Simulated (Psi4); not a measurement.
# CCSD/def2-TZVPP (core potential, sweep point 4) run of BiH3 (SMILES [H][Bi]([H])[H])

Aim: the vertical ionisation energy of BiH3 at CCSD/def2-TZVPP (core potential, sweep point 4), from 2 runs. 

The calculation is run with Psi4 1.11.

## Step 1: The system as given

The species is BiH3 (4 atoms), meant as a singlet with charge 0. As SMILES, `[H][Bi]([H])[H]`. Geometry: a GFN2-xTB relaxation, a rough one for these elements and not checked as a minimum.

Bond lengths: Bi1–H2 1.772 Å, Bi1–H3 1.770 Å, Bi1–H4 1.770 Å. Angles: H2–Bi1–H3 88.7°, H2–Bi1–H4 88.4°, H3–Bi1–H4 88.7°.

## Step 2: A single-point energy at CCSD/def2-TZVPP (core potential, sweep point 4)

Input file bih3.in:

```
memory 1600 MB

molecule molecule1 {
  0 1
  Bi    -0.006430     0.007130     0.784890
  H      1.429510    -0.031540    -0.252160
  H     -0.690130     1.249460    -0.274380
  H     -0.732940    -1.225060    -0.258360
  symmetry c1
}

set {
  basis def2-TZVPP
  puream true
  scf_type pk
  num_frozen_docc 4
}

E, wfn = energy('ccsd', return_wfn=True)
```

Launch:

```bash
$ psi4 bih3.in bih3.out -n 1
```

bih3.out:

```text
[...]
    !!!  WARNING: ECP capability is in beta. Please check occupations closely.  !!!
[...]
  Running in c1 symmetry.
[...]
  Nuclear repulsion =   21.262378620987977
[...]
  Multiplicity = 1
[...]
  Nalpha       = 13
  Nbeta        = 13
[...]
    Number of basis functions: 92
[...]
   @RHF iter   1:  -215.16269181578934   -1.96693e+00   5.05502e-03 ADIIS/DIIS
[...]
   @RHF iter  11:  -215.26330009955444   -5.25802e-12   2.24266e-09 DIIS
[...]
    Orbital Energies [Eh]
    ---------------------
    Doubly Occupied:
       1A     -6.684433     2A     -4.263018     3A     -4.263004
       4A     -4.258559     5A     -1.322702     6A     -1.322680
       7A     -1.314283     8A     -1.314278     9A     -1.309985
      10A     -0.782935    11A     -0.436674    12A     -0.435967
      13A     -0.369514
[...]
  @RHF Final Energy:  -215.26330009955444
   => Energetics <=
    Nuclear Repulsion Energy =             21.2623786209879775
    One-Electron Energy =                -416.8952944032454297
    Two-Electron Energy =                 180.3696156827029995
    Total Energy =                       -215.2633000995544421
[...]
 Multipole Moments:
 ------------------------------------------------------------------------------------
     Multipole            Electronic (a.u.)      Nuclear  (a.u.)        Total (a.u.)
 ------------------------------------------------------------------------------------
 L = 1.  Multiply by 2.5417464519 to convert [e a0] to [Debye]
 Dipole X            :         -0.0480702            0.0426129           -0.0054573
 Dipole Y            :          0.0527353           -0.0472502            0.0054851
 Dipole Z            :          5.6788349           -5.1996240            0.4792109
 Magnitude           :                                                    0.4792734
[...]
      * MP2 total energy                      = -215.721939368422341
[...]
      * CCSD total energy                     = -215.712014351724378
[...]
```

It took 17 s on 1 thread of Intel Xeon Platinum 8488C (Sapphire Rapids), shared host; peak memory 0.79 GiB.

## Step 3: The doublet cation

Input file calc.inp:

```
memory 1.6 GB

molecule {
  1 2
  Bi    -0.006430     0.007130     0.784890
  H      1.429510    -0.031540    -0.252160
  H     -0.690130     1.249460    -0.274380
  H     -0.732940    -1.225060    -0.258360
  symmetry c1
}

set {
  basis           def2-TZVPP
  reference       uhf
  puream          true
  scf_type        pk
  num_frozen_docc 4
  maxiter         150
}

energy("ccsd")
print_variables()
```

Launch:

```bash
$ psi4 -n 1 calc.inp calc.out
```

calc.out:

```text
[...]
    !!!  WARNING: ECP capability is in beta. Please check occupations closely.  !!!
[...]
  Running in c1 symmetry.
[...]
  Nuclear repulsion =   21.262378620987977
[...]
  Multiplicity = 2
[...]
  Nalpha       = 13
  Nbeta        = 12
[...]
    Number of basis functions: 92
[...]
   @UHF iter   1:  -214.86745771361544   -1.67169e+00   3.94971e-03 DIIS/ADIIS
[...]
   @UHF iter  16:  -214.92104522132553   -5.45697e-12   9.99142e-09 DIIS
[...]
   @S^2 Observed:                7.780659257E-01
[...]
    Orbital Energies [Eh]
    ---------------------
    Alpha Occupied:
       1A     -6.976628     2A     -4.558538     3A     -4.550740
       4A     -4.550729     5A     -1.615096     6A     -1.614991
       7A     -1.609095     8A     -1.601819     9A     -1.601754
      10A     -1.068448    11A     -0.706480    12A     -0.705361
      13A     -0.674341
    Alpha Virtual:
      14A     -0.134838    15A     -0.134430    16A     -0.092854
      17A      0.003846    18A      0.015226    19A      0.015344
      20A      0.071641    21A      0.086401    22A      0.086459
      23A      0.196498    24A      0.203967    25A      0.204076
[...]
  @UHF Final Energy:  -214.92104522132553
   => Energetics <=
    Nuclear Repulsion Energy =             21.2623786209879775
    One-Electron Energy =                -409.5628436958510292
    Two-Electron Energy =                 173.3794198535375131
    Total Energy =                       -214.9210452213255280
  UHF NO Occupations:
  HONO-2 :   11  A 1.9948593
  HONO-1 :   12  A 1.9947328
[...]
 Multipole Moments:
 ------------------------------------------------------------------------------------
     Multipole            Electronic (a.u.)      Nuclear  (a.u.)        Total (a.u.)
 ------------------------------------------------------------------------------------
 L = 1.  Multiply by 2.5417464519 to convert [e a0] to [Debye]
 Dipole X            :         -0.0441219            0.0426129           -0.0015090
 Dipole Y            :          0.0501411           -0.0472502            0.0028910
 Dipole Z            :          5.2901148           -5.1996240            0.0904908
 Magnitude           :                                                    0.0905495
[...]
      * MP2 total energy                      = -215.344936472057810
[...]
      * CCSD total energy                     = -215.340606138098678
[...]
```

It took 44 s on 1 thread of Intel Xeon Platinum 8488C (Sapphire Rapids), shared host; peak memory 0.84 GiB.

## Step 4: Results

Level: CCSD/def2-TZVPP (core potential, sweep point 4), 4 core orbitals frozen.

| quantity | value |
| --- | --- |
| singlet BiH3: total energy | -215.71201 Eh |
| singlet BiH3: HOMO energy (Hartree–Fock orbitals) | -10.05 eV |
| singlet BiH3: LUMO energy (Hartree–Fock orbitals) | 2.47 eV |
| singlet BiH3: HOMO–LUMO gap (Hartree–Fock orbitals) | 12.53 eV |
| singlet BiH3: correlation energy (4 core orbitals frozen) | -448.7 mEh |
| singlet BiH3: T1 diagnostic | 0.014 |
| doublet cation: total energy | -215.34061 Eh |
| doublet cation: HOMO energy (Hartree–Fock orbitals) (highest over α and β) | -17.92 eV |
| doublet cation: LUMO energy (Hartree–Fock orbitals) (lowest over α and β) | -8.64 eV |
| doublet cation: correlation energy (4 core orbitals frozen) | -419.6 mEh |
| doublet cation: ⟨S²⟩ of the reference determinant | 0.778 |
| doublet cation: T1 diagnostic | 0.024 |
| vertical ionisation energy (to the doublet cation) | 10.107 eV |

What this shows: The vertical ionisation energy comes to 10.11 eV (233 kcal/mol).
